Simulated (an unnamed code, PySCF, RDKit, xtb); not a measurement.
# Isomers of C4H8FNSi, a sample narrowed down, part 2 of 2

A sample of isomers of C4H8FNSi is drawn. Aim: find which of them has the lowest free energy at 298.15 K, then its properties. The sample is small against all isomers, and the most stable one of this formula need not be in it.

xtb, the unnamed code and PySCF; isolated molecules. The steps go on from the part before.

**11. c836a at CCSD(T)/def2-SVP**

input.yaml

```yaml
crystal:
  periodic: [false, false, false]
  atoms:
    - {symbol: C, position_ang: [-1.445018, 1.113659, 0.192442]}
    - {symbol: C, position_ang: [-0.376237, 0.919978, -0.356032]}
    - {symbol: C, position_ang: [1.106396, 0.942339, -3.051791]}
    - {symbol: C, position_ang: [2.557726, 1.933297, 0.893032]}
    - {symbol: F, position_ang: [1.540860, -0.941971, -1.014627]}
    - {symbol: N, position_ang: [2.393414, 1.659618, -0.515515]}
    - {symbol: Si, position_ang: [1.216850, 0.647166, -1.224582]}
    - {symbol: H, position_ang: [-2.389626, 1.282732, 0.678627]}
    - {symbol: H, position_ang: [0.390371, 0.241709, -3.506495]}
    - {symbol: H, position_ang: [2.083264, 0.783495, -3.535214]}
    - {symbol: H, position_ang: [0.773230, 1.968435, -3.265869]}
    - {symbol: H, position_ang: [3.184895, 1.929816, -1.088671]}
    - {symbol: H, position_ang: [3.356243, 1.332393, 1.365091]}
    - {symbol: H, position_ang: [1.620396, 1.708775, 1.423961]}
    - {symbol: H, position_ang: [2.782554, 2.997780, 1.074998]}
basis:
  gaussian: {orbitals: def2-SVP}
correlation: {method: ccsd_t, frozen_orbitals: {"N": 1, C: 1, H: 0, Si: 5, F: 1}}
```

Launch:

```bash
$ dft run input.yaml --threads 4 --pin off --max-ram 7830MiB --events-out events.jsonl --progress --plain --runs-dir runs
```

The program printed, shortened:

```text
Warning: RAYON_NUM_THREADS=4 ignored (pool sized by the plan → 4); use --threads N
Functional definition: HF
  name "HF"
[...]
1436 factors; integrals over basis functions are off by at most 1.2e-3 eV
[...]
mean field -16290.80991057 eV, -598.6762219060 hartree, gradient 2.4e-6 eV, S^2 0.000000; 0 other end points of the search recorded, 0 dependent functions left out
11 core orbitals not correlated: weight in the atoms' cores, before any rotation towards them, 1.000 or more for the frozen orbitals, at most 0.000 for the correlated occupied ones
reference -16290.80991057 eV, -598.6762219060 hartree; 20, 20 occupied and 111, 111 virtual orbitals, 1436 factors
second order -26.68821209 eV of doubles, -0.00000000 eV of singles
cycle   1  -27.38288136 eV  change   -6.9e-1 eV  update   1.2e-1
[...]
cycle   9  -28.26545788 eV  change   -8.2e-6 eV  update   2.3e-5
perturbative correction -0.86259930 eV, -0.0316999395 hartree
Total energy: -16319.93796775 eV, -599.7466582636 hartree
```

It took 24 s on 4 threads of Arm Neoverse V1, shared host; peak memory 1.2 GiB.

**12. Putting it together**

Energies in kcal/mol from c934c; G adds the thermal terms to the CCSD(T)/def2-SVP + MP2/def2-TZVPP - MP2/def2-SVP energy. The columns left of the relaxed level are at the tight-binding geometries.

```
label            SMILES     spin  GFN2-xTB  HF/STO-3G  r2SCAN-D4/def2-SVP  PBE0-D3(BJ)/def2-SVP  HF/def2-SVP  MP2/def2-SVP  CCSD(T)/def2-SVP + MP2/def2-TZVPP - MP2/def2-SVP     G  share at equilibrium     T1
c934c   C[Si@H](F)CCC#N  singlet       0.0        0.0                 0.0                   0.0          0.0           0.0                                               0.0   0.0               100.0 %  0.011
c836a  C#C[Si@](C)(F)NC  singlet      15.9       29.3                12.8                  13.6         11.8          15.3                                               8.9   8.2               < 0.1 %  0.011
c490a   FC1=CC[SiH2]NC1  singlet      13.4       19.9                39.7                  33.8         45.8          50.4                                              48.4  50.1               < 0.1 %  0.011
```

Lowest found: c934c, `C[Si@H](F)CCC#N`, a singlet. Bond lengths: C2–C3 1.534 Å, C3–C4 1.460 Å, C4–N6 1.158 Å, C1–Si7 1.856 Å, C2–Si7 1.886 Å, F5–Si7 1.634 Å, C1–H8 1.101 Å, C1–H9 1.101 Å, C1–H10 1.101 Å, Si7–H11 1.494 Å, C2–H12 1.103 Å, C2–H13 1.103 Å, C3–H14 1.102 Å, C3–H15 1.103 Å. Some angles: C2–C3–C4 113.3°, C3–C2–Si7 115.8°, C3–C4–N6 177.8°, C1–Si7–C2 113.6°, C1–Si7–F5 108.8°, C2–Si7–F5 105.5°, C2–C3–H14 111.1°, C2–C3–H15 110.7°, C4–C3–H14 107.8°, C4–C3–H15 107.5°.

```xyz
15

C     0.5337    0.7215   -2.6832
C     2.2440    1.0355   -0.0799
C     1.3057    1.5720    1.0090
C    -0.0946    1.2263    0.7849
F     3.2909    1.4044   -2.6580
N    -1.1958    0.9454    0.5648
Si    1.9014    1.6432   -1.8322
H    -0.4122    0.8383   -2.1314
H     0.3881    1.0919   -3.7093
H     0.7676   -0.3533   -2.7346
H     1.6583    3.1167   -1.7985
H     3.2753    1.3365    0.1683
H     2.2358   -0.0672   -0.0777
H     1.5920    1.1894    2.0025
H     1.3697    2.6714    1.0716
```

**13. Density, orbitals and dipole (PBE0/def2-SVPD)**

input.yaml

```yaml
crystal:
  periodic: [false, false, false]
  atoms:
    - {symbol: C, position_ang: [0.533716, 0.721513, -2.683243]}
    - {symbol: C, position_ang: [2.243976, 1.035549, -0.079938]}
    - {symbol: C, position_ang: [1.305707, 1.572010, 1.009044]}
    - {symbol: C, position_ang: [-0.094587, 1.226278, 0.784862]}
    - {symbol: F, position_ang: [3.290863, 1.404377, -2.658039]}
    - {symbol: "N", position_ang: [-1.195797, 0.945444, 0.564777]}
    - {symbol: Si, position_ang: [1.901385, 1.643228, -1.832151]}
    - {symbol: H, position_ang: [-0.412225, 0.838280, -2.131388]}
    - {symbol: H, position_ang: [0.388145, 1.091939, -3.709344]}
    - {symbol: H, position_ang: [0.767634, -0.353337, -2.734641]}
    - {symbol: H, position_ang: [1.658287, 3.116663, -1.798513]}
    - {symbol: H, position_ang: [3.275261, 1.336534, 0.168260]}
    - {symbol: H, position_ang: [2.235768, -0.067242, -0.077679]}
    - {symbol: H, position_ang: [1.591987, 1.189424, 2.002512]}
    - {symbol: H, position_ang: [1.369655, 2.671430, 1.071593]}
basis:
  gaussian: {orbitals: def2-SVPD}
hamiltonian: {xc: pbe0}
output: {forces: true, orbitals: {seedname: orbitals}}
```

Launch:

```bash
$ dft run input.yaml --threads 4 --pin off --max-ram 7830MiB --events-out events.jsonl --progress --plain --runs-dir runs
```

The program printed, shortened:

```text
Warning: RAYON_NUM_THREADS=4 ignored (pool sized by the plan → 4); use --threads N
[... 2 set-up lines as earlier in the session ...]
[...]
1793 factors; their error is unknown
[...]
mean field -16343.49722105 eV, -600.6124448533 hartree, gradient 2.6e-5 eV, S^2 0.000000; 0 other end points of the search recorded, 0 dependent functions left out
[...]
reference -16343.49726282 eV, -600.6124463883 hartree; 31, 31 occupied and 180, 180 virtual orbitals, 1793 factors
[...]
Atom 10 at     1.658287     3.116663    -1.798513 Å, force     0.015354     0.006024    -0.022820 eV/Å
Atom 11 at     3.275261     1.336534     0.168260 Å, force    -0.047181    -0.001044     0.013046 eV/Å
Atom 12 at     2.235768    -0.067242    -0.077679 Å, force    -0.006006     0.046897     0.017539 eV/Å
Atom 13 at     1.591987     1.189424     2.002512 Å, force    -0.008167     0.003157    -0.043818 eV/Å
Atom 14 at     1.369655     2.671430     1.071593 Å, force    -0.005737    -0.044267    -0.003012 eV/Å
Dipole moment:     0.415418     0.089127     0.277753 e Å
```

Run time: 5.1 s. Hardware: 4 threads of Arm Neoverse V1, shared host; peak memory 0.69 GiB.

**14. Electronic excitations (TD-PBE0/def2-SVPD)**

An in-house driver calls PySCF's response routines at TD-PBE0/def2-SVPD; it has no typed input.

The program printed:

```text
coarse grid: 13080 points
cycle   1  E = -600.4404269107  dE =  4.832e-01  |g| = 6.652e-01  |ddm| = 5.015e+00
cycle   2  E = -600.2499488007  dE =  1.905e-01  |g| = 1.185e+00  |ddm| = 1.958e+00
cycle   3  E = -600.5253024892  dE = -2.754e-01  |g| = 2.228e-01  |ddm| = 1.322e+00
cycle   4  E = -600.5359124570  dE = -1.061e-02  |g| = 5.940e-02  |ddm| = 2.510e-01
cycle   5  E = -600.5365528055  dE = -6.403e-04  |g| = 2.139e-02  |ddm| = 8.580e-02
cycle   6  E = -600.5366463269  dE = -9.352e-05  |g| = 3.098e-03  |ddm| = 2.256e-02
cycle   7  E = -600.5366486754  dE = -2.348e-06  |g| = 6.071e-04  |ddm| = 5.993e-03
final grid: 122336 points
cycle   8  E = -600.6124889941  dE = -2.527e-05  |g| = 6.593e-03  |ddm| = 8.512e-02
cycle   9  E = -600.6124854807  dE =  3.513e-06  |g| = 7.632e-03  |ddm| = 1.740e-02
cycle  10  E = -600.6125002609  dE = -1.478e-05  |g| = 7.569e-04  |ddm| = 8.573e-03
cycle  11  E = -600.6125003604  dE = -9.953e-08  |g| = 2.833e-04  |ddm| = 9.936e-04
cycle  12  E = -600.6125003739  dE = -1.350e-08  |g| = 1.376e-04  |ddm| = 4.357e-04
cycle  13  E = -600.6125003777  dE = -3.799e-09  |g| = 3.718e-05  |ddm| = 1.676e-04
cycle  14  E = -600.6125003780  dE = -2.676e-10  |g| = 5.322e-06  |ddm| = 4.981e-05
converged SCF energy = -600.6125003780

Static polarisability (au): isotropic 74.888, principal 64.660 77.165 82.838

Singlet excitations
state   eV       nm        f      main configurations
  1   7.5506    164.2   0.00201   H->L 0.43, H-2->L 0.13, H-2->L+2 0.11
  2   7.6944    161.1   0.00222   H->L 0.47, H->L+1 0.21
  3   7.8771    157.4   0.00579   H->L+1 0.38, H-2->L 0.25, H-2->L+2 0.15
  4   7.9973    155.0   0.00500   H-1->L 0.70, H-1->L+1 0.12
  5   8.0192    154.6   0.00768   H-2->L+1 0.26, H-3->L 0.17, H->L+2 0.15
  6   8.1942    151.3   0.01150   H-3->L+1 0.35, H->L+1 0.31
  7   8.4047    147.5   0.00295   H->L+2 0.43, H-1->L+1 0.30, H-3->L 0.14
  8   8.4490    146.7   0.00931   H-1->L+1 0.48, H->L+2 0.23, H-3->L 0.13

Triplet excitations (Tamm-Dancoff, eV): 6.2189 6.7874 6.8021
```

The roots found:

```
excited state  energy (eV)  strength
            1        7.551    0.0020
            2        7.694    0.0022
            3        7.877    0.0058
            4        7.997    0.0050
            5        8.019    0.0077
            6        8.194    0.0115
            7        8.405    0.0029
            8        8.449    0.0093
```

**15. NMR shieldings (GIAO PBE0/pcSseg-1)**

An in-house driver calls PySCF's response routines at GIAO PBE0/pcSseg-1; it has no typed input.

The program printed:

```text
coarse grid: 13080 points
cycle   1  E = -600.7274489066  dE =  5.321e-01  |g| = 7.090e-01  |ddm| = 3.419e+00
cycle   2  E = -600.5362902124  dE =  1.912e-01  |g| = 1.232e+00  |ddm| = 1.469e+00
cycle   3  E = -600.8174137917  dE = -2.811e-01  |g| = 2.399e-01  |ddm| = 9.746e-01
cycle   4  E = -600.8293480208  dE = -1.193e-02  |g| = 6.105e-02  |ddm| = 1.764e-01
cycle   5  E = -600.8300096396  dE = -6.616e-04  |g| = 2.176e-02  |ddm| = 5.352e-02
cycle   6  E = -600.8300989059  dE = -8.927e-05  |g| = 3.158e-03  |ddm| = 1.742e-02
cycle   7  E = -600.8301012074  dE = -2.302e-06  |g| = 6.644e-04  |ddm| = 3.343e-03
final grid: 122336 points
cycle   8  E = -600.8755531825  dE = -2.662e-05  |g| = 6.775e-03  |ddm| = 2.143e-02
cycle   9  E = -600.8755499108  dE =  3.272e-06  |g| = 7.727e-03  |ddm| = 1.118e-02
cycle  10  E = -600.8755647627  dE = -1.485e-05  |g| = 6.422e-04  |ddm| = 5.987e-03
cycle  11  E = -600.8755648219  dE = -5.928e-08  |g| = 3.131e-04  |ddm| = 5.791e-04
cycle  12  E = -600.8755648376  dE = -1.566e-08  |g| = 1.270e-04  |ddm| = 2.492e-04
cycle  13  E = -600.8755648408  dE = -3.157e-09  |g| = 3.914e-05  |ddm| = 1.030e-04
cycle  14  E = -600.8755648410  dE = -2.613e-10  |g| = 6.664e-06  |ddm| = 2.827e-05
converged SCF energy = -600.8755648410

GIAO shielding tensors (ppm)
atom      isotropic    diamagn.    paramagn.     s11        s22        s33       span
  0 C      183.852     256.599     -72.748    172.627    187.253    191.675     19.048
  1 C      171.330     252.937     -81.607    161.292    169.834    182.863     21.571
  2 C      172.872     251.150     -78.278    160.375    174.559    183.684     23.309
  3 C       58.834     265.559    -206.725    -61.585    -53.325    291.412    352.997
  4 F      366.552     462.826     -96.274    345.810    371.571    382.274     36.464
  5 N      -40.321     341.294    -381.615   -211.640   -205.049    295.726    507.367
  6 Si     321.124     876.415    -555.291    269.431    332.055    361.888     92.457
  7 H       30.413      34.424      -4.011     25.277     28.965     36.996     11.719
  8 H       30.591      26.831       3.760     26.360     27.328     38.086     11.727
  9 H       30.756      32.660      -1.903     27.037     28.265     36.967      9.930
 10 H       26.164      27.827      -1.662     23.249     24.784     30.460      7.211
 11 H       30.409      28.031       2.378     25.270     28.762     37.195     11.924
 12 H       30.256      33.716      -3.460     26.656     28.909     35.201      8.545
 13 H       28.910      29.530      -0.620     23.433     27.263     36.034     12.601
 14 H       29.197      28.441       0.756     24.845     27.532     35.214     10.369
```

Isotropic shieldings, averaged over atoms that the bond graph makes equivalent (absolute, not shifts):

```
      atoms  shielding (ppm)
         C1            183.9
         C2            171.3
         C3            172.9
         C4             58.8
         F5            366.6
         N6            -40.3
        Si7            321.1
H8, H9, H10            30.59
        H11            26.16
   H12, H13            30.33
   H14, H15            29.05
```

**16. The cation at the same geometry (PBE0/def2-SVPD)**

Edit input.yaml of step 13 so:

```diff
@@ -20,3 +20,4 @@
   gaussian: {orbitals: def2-SVPD}
-hamiltonian: {xc: pbe0}
-output: {forces: true, orbitals: {seedname: orbitals}}
+total_charge: 1
+magnetization: {spin_polarized: true, initial_magnetization: 1}
+hamiltonian: {xc: {name: PBE0}}
```

Launch:

```bash
$ dft run input.yaml --threads 4 --pin off --max-ram 7830MiB --events-out events.jsonl --progress --plain --runs-dir runs
```

The program printed, shortened:

```text
Warning: RAYON_NUM_THREADS=4 ignored (pool sized by the plan → 4); use --threads N
[... 2 set-up lines as earlier in the session ...]
[...]
1793 factors; their error is unknown
[...]
mean field -16332.64655081 eV, -600.2136900770 hartree, gradient 1.8e-5 eV, S^2 0.755403; 7 other end points of the search recorded, 0 dependent functions left out
reference -16332.64659273 eV, -600.2136916174 hartree; 31, 30 occupied and 180, 181 virtual orbitals, 1793 factors
Total energy: -16332.64659273 eV, -600.2136916174 hartree
```

Run time: 16 s. Hardware: 4 threads of Arm Neoverse V1, shared host; peak memory 0.89 GiB.

Difference from the parent: 10.85 eV.

**17. The anion at the same geometry (PBE0/def2-SVPD)**

Edit input.yaml of step 16 so:

```diff
@@ -8,3 +8,3 @@
     - {symbol: F, position_ang: [3.290863, 1.404377, -2.658039]}
-    - {symbol: "N", position_ang: [-1.195797, 0.945444, 0.564777]}
+    - {symbol: N, position_ang: [-1.195797, 0.945444, 0.564777]}
     - {symbol: Si, position_ang: [1.901385, 1.643228, -1.832151]}
@@ -20,4 +20,5 @@
   gaussian: {orbitals: def2-SVPD}
-total_charge: 1
+total_charge: -1
 magnetization: {spin_polarized: true, initial_magnetization: 1}
 hamiltonian: {xc: {name: PBE0}}
+scf: {lower_state_search: "off"}
```

Launch:

```bash
$ dft run input.yaml --threads 4 --pin off --max-ram 7830MiB --events-out events.jsonl --progress --plain --runs-dir runs
```

The program printed, shortened:

```text
Warning: RAYON_NUM_THREADS=4 ignored (pool sized by the plan → 4); use --threads N
[... 2 set-up lines as earlier in the session ...]
[...]
1793 factors; their error is unknown
[...]
mean field -16342.21720341 eV, -600.5654050726 hartree, gradient 5.7e-6 eV, S^2 0.750878; 0 other end points of the search recorded, 0 dependent functions left out
reference -16342.21724499 eV, -600.5654066006 hartree; 32, 31 occupied and 179, 180 virtual orbitals, 1793 factors
Total energy: -16342.21724499 eV, -600.5654066006 hartree
Checks for a lower state left out: stability, starts, cluster_reference, orbital_swaps, neighbouring_geometries, increment
```

It took 8.1 s on 4 threads of Arm Neoverse V1, shared host; peak memory 0.77 GiB.

Parent less the species with the added electron: -1.28 eV. The extra electron isn't bound at this geometry, so the number measures the basis, not the molecule.

**18. The triplet at the same geometry (PBE0/def2-SVPD)**

Edit input.yaml of step 17 so:

```diff
@@ -20,5 +20,3 @@
   gaussian: {orbitals: def2-SVPD}
-total_charge: -1
-magnetization: {spin_polarized: true, initial_magnetization: 1}
-hamiltonian: {xc: {name: PBE0}}
-scf: {lower_state_search: "off"}
+magnetization: {spin_polarized: true, initial_magnetization: 2}
+hamiltonian: {xc: pbe0}
```

Launch:

```bash
$ dft run input.yaml --threads 4 --pin off --max-ram 7830MiB --events-out events.jsonl --progress --plain --runs-dir runs
```

The program printed, shortened:

```text
Warning: RAYON_NUM_THREADS=4 ignored (pool sized by the plan → 4); use --threads N
[... 2 set-up lines as earlier in the session ...]
[...]
1793 factors; their error is unknown
[...]
mean field -16337.03422937 eV, -600.3749342899 hartree, gradient 4.0e-6 eV, S^2 2.007270; 4 other end points of the search recorded, 0 dependent functions left out
reference -16337.03427159 eV, -600.3749358414 hartree; 32, 30 occupied and 179, 181 virtual orbitals, 1793 factors
Total energy: -16337.03427159 eV, -600.3749358414 hartree
```

Wall time 32 s (4 threads of Arm Neoverse V1, shared host); peak memory 1.2 GiB.

It lies 6.46 eV above the singlet.

**19. Summary of results**

The summary covers parts 1 to 2.

| quantity | value |
| --- | --- |
| lowest structure found | C[Si@H](F)CCC#N, singlet |
| next finalist | C#C[Si@](C)(F)NC, singlet, 8.2 kcal/mol higher in G |
| share at equilibrium, among the finalists | 100.0 % |
| funnel | 41 starts, 40 minima at GFN2-xTB, 8 screening runs, 3 relaxed, 3 ranked |
| dipole moment (PBE0/def2-SVPD) | 2.44 D |
| HOMO energy (PBE0/def2-SVPD) | -8.96 eV |
| LUMO energy (PBE0/def2-SVPD) | -0.03 eV |
| HOMO–LUMO gap (PBE0/def2-SVPD) | 8.94 eV |
| lowest excitation (TD-PBE0/def2-SVPD) | 7.55 eV (f = 0.002) |
| strongest of the states computed, same level | 8.19 eV (f = 0.011) |
| lowest triplet excitation, same level, Tamm-Dancoff | 6.22 eV |
| vertical ionisation energy | 10.85 eV |
| vertical electron affinity | -1.28 eV (unbound: the value depends on the basis) |
| vertical triplet less singlet | +6.46 eV |

In words: `C[Si@H](F)CCC#N` comes out lowest. Among the finalists first place is clear (8.2 kcal/mol); structures outside the list aren't covered. HF/STO-3G, r2SCAN-D4/def2-SVP, PBE0-D3(BJ)/def2-SVP, HF/def2-SVP and MP2/def2-SVP already put its bonding pattern lowest among the structures in one piece; GFN2-xTB favours the singlet FC1=CN([SiH3])CC1 (c968a, not a finalist). 3 minima inside the window were never screened. The search is not exhaustive (a finite list of starts, one conformer a finalist), so a lower isomer can't be ruled out. Only 13 drawn patterns were tried, so whole families of isomers are missing, and the result ranks this sample alone.
